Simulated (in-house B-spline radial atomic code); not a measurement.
# Hs²⁺: density, ELF and screening along the radius

Aim: the shell structure of Hs²⁺ in the radial density, the electron localisation function and the screened nuclear charge, under several settings.

Program: in-house B-spline radial atomic code version 1. Level of theory: several methods, spin-polarised, as named in each step; spherical all-electron atom at the radial basis limit. These are calculated values, not measurements, unless marked.

### 1 The atom as given

* element: hassium (Z = 108)
* charge: +2
* electrons: 106
* configuration: [Rn] 5f14 6d4 7s1 8p1
* nucleus: point (non-relativistic runs) or finite (X2C runs)

Outer shells as boxes (Hund's rule):

[Rn] 5f14 6d4 7s1 8p1
```
[Rn] core
5f [↑↓][↑↓][↑↓][↑↓][↑↓][↑↓][↑↓]
6d [↑ ][↑ ][↑ ][↑ ][  ]
7s [↑ ]
8p [↑ ][  ][  ]
```

Where spins are not typed, each open shell is filled with up spins first.

### 2 r2SCAN, X2C, [Rn] 5f14 6d4 7s1 8p1

Settings, as recorded:

```ini
Z = 108
electrons = 106.0
configuration = [Rn] 5f14 6d4 7s1 8p1
hamiltonian = x2c
method = r2scan
spin_polarised = True
nucleus = fermi
rms_radius = 5.966643181944908
mass_number = 269
atomic_mass = 269.133649
speed_of_light = 137.035999084
```

On the command line:

```console
$ python run_scf.py task.json out
```

The settings of every run stand in task.json; they run in order.

The program writes no log. Results of the run, from its result record (rounded, main fields):

```text
{
  "status": "converged",
  "scf [iteration, energy, orbital gradient]": [
    [1, -42611.7199639, 0.288],
    [2, -42611.745006, 0.00228],
    [3, -42611.7450294, 0.000981],
    [4, -42611.7450339, 0.000488],
    [5, -42611.7450356, 4.54e-05],
    [6, -42611.7450357, 1.89e-05],
    [7, -42611.7450357, 4e-06],
    [8, -42611.7450357, 2.05e-06],
    [9, -42611.7450357, 2.99e-07]
  ],
  "energy [hartree]": {"total": -42611.7450357, "kinetic": 58555.6125706, "nuclear": -115882.033321, "coulomb": 15378.6950004, "xc": -664.019285417},
  "orbitals [hartree, bohr; first row names the columns]": [
    ["name", "occ", "eps", "<r>", "<r^2>", "<1/r>", "r_max"],
    ["1s up", 1.0, -6367.406, 0.0094714, 0.00013519, 209.61, 0.0046553],
    ["1s down", 1.0, -6367.4049, 0.0094714, 0.00013519, 209.61, 0.0046553],
    ["2s up", 1.0, -1274.3248, 0.042853, 0.0022574, 51.947, 0.036547],
    ["2s down", 1.0, -1274.3168, 0.042853, 0.0022574, 51.947, 0.036547],
    ["2p up", 3.0, -997.01935, 0.042428, 0.0022351, 31.124, 0.032276],
    ["2p down", 3.0, -997.01255, 0.042428, 0.0022351, 31.124, 0.032276],
    ["3s up", 1.0, -339.31344, 0.11374, 0.014998, 17.583, 0.10609],
    ["3s down", 1.0, -339.3123, 0.11374, 0.014998, 17.583, 0.10609],
    ["3p up", 3.0, -264.46611, 0.12134, 0.017236, 12.191, 0.11223],
    ["3p down", 3.0, -264.4648, 0.12134, 0.017236, 12.191, 0.11223],
    ["3d up", 5.0, -209.30463, 0.11317, 0.01497, 10.585, 0.093436],
    ["3d down", 5.0, -209.30022, 0.11317, 0.01497, 10.585, 0.093438],
    ["4s up", 1.0, -95.768547, 0.24459, 0.067762, 7.2607, 0.23546],
    ["4s down", 1.0, -95.763237, 0.2446, 0.067765, 7.2603, 0.23547],
    ["4p up", 3.0, -71.305093, 0.26936, 0.082613, 5.4624, 0.25811],
    ["4p down", 3.0, -71.301087, 0.26936, 0.082612, 5.4622, 0.25812],
    ["4d up", 5.0, -50.517554, 0.28064, 0.090616, 4.7559, 0.26271],
    ["4d down", 5.0, -50.51221, 0.28064, 0.090611, 4.7559, 0.26272],
    ["5s up", 1.0, -24.513218, 0.48997, 0.26862, 3.2354, 0.47331],
    ["5s down", 1.0, -24.497759, 0.49004, 0.26872, 3.2351, 0.47331],
    ["5p up", 3.0, -16.471807, 0.55745, 0.3489, 2.5297, 0.53258],
    ["5p down", 3.0, -16.459136, 0.55761, 0.34908, 2.5287, 0.53268],
    ["4f up", 7.0, -31.586686, 0.26833, 0.083167, 4.3709, 0.22247],
    ["4f down", 7.0, -31.581215, 0.26831, 0.083156, 4.3711, 0.22247],
    ["5d up", 5.0, -9.1176088, 0.63817, 0.46188, 2.108, 0.59154],
    ["5d down", 5.0, -9.106645, 0.63802, 0.46152, 2.1078, 0.59171],
    ["6s up", 1.0, -4.8827406, 1.0343, 1.1941, 1.3708, 0.96012],
    ["6s down", 1.0, -4.8367891, 1.025, 1.1713, 1.3855, 0.95704],
    ["6p up", 3.0, -2.8301444, 1.2827, 1.8436, 1.0252, 1.156],
    ["6p down", 3.0, -2.7260242, 1.2573, 1.7684, 1.0488, 1.1449],
    ["5f up", 7.0, -2.5945243, 0.80357, 0.75973, 1.6261, 0.67019],
    ["5f down", 7.0, -2.5697866, 0.79641, 0.74318, 1.6362, 0.66966],
    ["6d up", 4.0, -1.1391249, 1.8093, 3.7136, 0.70175, 1.5436],
    ["7s up", 1.0, -1.1142594, 2.3523, 6.1493, 0.55613, 2.169],
    ["8p up", 1.0, -0.30265797, 6.4167, 45.316, 0.19675, 6.2818]
  ],
  "sum_r [bohr^k]": {"-1": 1158.169, "1": 58.70612, "2": 100.2927},
  "radius_at_0.001 [bohr]": 3.748,
  "radius_enclosing_fraction [bohr]": {"0.5": 0.3117, "0.9": 1.216, "0.99": 3.423},
  "slater [hartree]": {
    "F0(6d up,6d up)": 0.49839,
    "F2(6d up,6d up)": 0.2689,
    "F4(6d up,6d up)": 0.18102,
    "F0(6d up,8p up)": 0.18069,
    "F2(6d up,8p up)": 0.03447,
    "G1(6d up,8p up)": 0.010175,
    "G3(6d up,8p up)": 0.0095992,
    "F0(8p up,8p up)": 0.13981,
    "F2(8p up,8p up)": 0.078613
  }
}
```

Run time: 0.84 s. Hardware: 1 thread, shared host.

radius_at_0.001 is where the density falls to 0.001 electrons per bohr³. Meta-GGA runs start from a PBE run whose iterations are not counted.

Fields along the radius, from the same record (one point in 2):

```tsv
r (bohr)	4πr²n (1/bohr)	ELF	screened charge r·V (e)	reduced gradient s	4πr²(n↑−n↓)
0.00368	186.3	0.9916	104.3	0.7795	0.007804
0.00605	183.0	0.9271	102.4	0.8179	0.004013
0.00996	150.2	0.5009	99.50	0.7915	-0.001717
0.0164	151.8	0.3455	95.25	0.3936	0.001218
0.0270	215.9	0.7251	89.12	0.3227	0.02680
0.0444	196.7	0.5416	80.86	0.4903	0.09571
0.0730	193.7	0.4766	70.07	0.1919	0.1713
0.120	192.6	0.5929	56.95	0.4125	-0.02387
0.198	161.9	0.5384	42.40	0.1573	0.2689
0.326	100.4	0.4659	28.61	0.5269	0.02476
0.536	67.71	0.6234	16.89	0.2436	0.5387
0.882	33.54	0.4658	8.434	0.4855	0.2671
1.45	11.19	0.5010	4.242	0.7019	3.070
2.39	2.298	0.4278	2.772	1.229	1.979
3.93	0.1279	0.001969	2.366	3.753	0.1273
6.46	0.2457	0.5506	2.085	0.8162	0.2457
10.6	0.01895	0.07718	2.001	7.756	0.01895
17.5	0.00001	0.00000	2.000	178.6	0.00001
```

### 3 Hartree-Fock, X2C, [Rn] 5f14 6d5 7d1

The settings differ from step 2 so:

```diff
@@ -2,5 +2,5 @@
 electrons = 106.0
-configuration = [Rn] 5f14 6d4 7s1 8p1
+configuration = [Rn] 5f14 6d5 7d1
 hamiltonian = x2c
-method = r2scan
+method = hf
 spin_polarised = True
```

Main fields:

```text
{
  "status": "converged",
  "iterations": 10,
  "energy [hartree]": {"total": -42599.7278467, "kinetic": 58514.3102654, "nuclear": -115856.502827, "coulomb": 15394.5571189, "exact_exchange": -652.092404438},
  "orbitals [hartree, bohr; first row names the columns]": [
    ["name", "occ", "eps", "<r>"],
    ["1s up", 1.0, -6405.4914, 0.0094643],
    ["1s down", 1.0, -6405.4938, 0.0094643],
    ["2s up", 1.0, -1288.1483, 0.042832],
    ["2s down", 1.0, -1288.1373, 0.042832],
    ["2p up", 3.0, -1008.1862, 0.042425],
    ["2p down", 3.0, -1008.1731, 0.042425],
    ["3s up", 1.0, -346.02207, 0.11369],
    ["3s down", 1.0, -346.02113, 0.11369],
    ["3p up", 3.0, -270.05609, 0.1213],
    ["3p down", 3.0, -270.05449, 0.12129],
    ["3d up", 5.0, -213.90047, 0.11321],
    ["3d down", 5.0, -213.89203, 0.11322],
    ["4s up", 1.0, -99.212878, 0.24459],
    ["4s down", 1.0, -99.203065, 0.2446],
    ["4p up", 3.0, -74.210005, 0.26894],
    ["4p down", 3.0, -74.200834, 0.26895],
    ["4d up", 5.0, -52.786733, 0.27999],
    ["4d down", 5.0, -52.770266, 0.28003],
    ["5s up", 1.0, -26.014452, 0.49162],
    ["5s down", 1.0, -25.987336, 0.49173],
    ["5p up", 3.0, -17.714726, 0.55814],
    ["5p down", 3.0, -17.688412, 0.55854],
    ["4f up", 7.0, -33.174082, 0.26756],
    ["4f down", 7.0, -33.16842, 0.26754],
    ["5d up", 5.0, -9.9728727, 0.6392],
    ["5d down", 5.0, -9.9439171, 0.63972],
    ["6s up", 1.0, -5.3527088, 1.0524],
    ["6s down", 1.0, -5.2195368, 1.0327],
    ["6p up", 3.0, -3.1611548, 1.2933],
    ["6p down", 3.0, -2.8709731, 1.2616],
    ["5f up", 7.0, -2.9263262, 0.80498],
    ["5f down", 7.0, -2.8909317, 0.79157],
    ["6d up", 5.0, -1.2370322, 1.8116],
    ["7d up", 1.0, -0.37624897, 5.2577]
  ],
  "sum_r [bohr^k]": {"-1": 1157.793, "1": 57.06477, "2": 83.32259}
}
```

It took 0.87 s on 1 thread, shared host.

Fields along the radius, from the same record (one point in 4):

```tsv
r (bohr)	4πr²n (1/bohr)	ELF	screened charge r·V (e)	reduced gradient s	4πr²(n↑−n↓)
0.00350	184.5	0.9931	104.5	0.7784	-0.003208
0.00931	154.7	0.5779	99.95	0.8142	-0.004033
0.0248	206.1	0.6812	90.31	0.2992	0.004855
0.0660	180.7	0.3798	72.47	0.2359	0.2049
0.176	149.8	0.3841	45.90	0.1876	0.1488
0.468	66.37	0.4692	19.86	0.2042	0.5896
1.25	16.85	0.5409	4.944	0.5654	3.018
3.32	0.4173	0.02322	2.345	1.895	0.4085
8.83	0.02715	0.01163	2.002	6.007	0.02715
```

### 4 Results

| run | total energy (hartree) | highest level (eV) | radius holding 50 / 90 / 99 % (bohr) | radius at n = 0.001 (bohr) | ELF minima on the full grid (bohr) |
| --- | --- | --- | --- | --- | --- |
| r2SCAN, X2C, [Rn] 5f14 6d4 7s1 8p1 | -42611.7450 | -8.236 | 0.312 / 1.22 / 3.42 | 3.75 | 0.013, 0.057, 0.15, 0.42, 0.88, 1.9, 3.9 |
| Hartree-Fock, X2C, [Rn] 5f14 6d5 7d1 | -42599.7278 | -10.238 | 0.312 / 1.21 / 3.28 | 4.72 | 0.015, 0.066, 0.18, 0.37, 0.97, 3.3 |

**Reading.** In the first run ELF has 7 minima on the grid, which mark the borders between shells. On the record's full grid the screened charge (r times the electrostatic potential) falls from 107.8 near the nucleus to 2.00 at 22 bohr; far out it tends to the net charge, 2. The radius that holds 99 % of the electrons runs from 3.28 bohr (Hartree-Fock, X2C, [Rn] 5f14 6d5 7d1) to 3.42 bohr (r2SCAN, X2C, [Rn] 5f14 6d4 7s1 8p1). The grid is coarse (about 28 % a step), so the places of minima are rough. For X2C runs ELF uses the non-relativistic kinetic energy density, and the fields carry no picture-change correction.
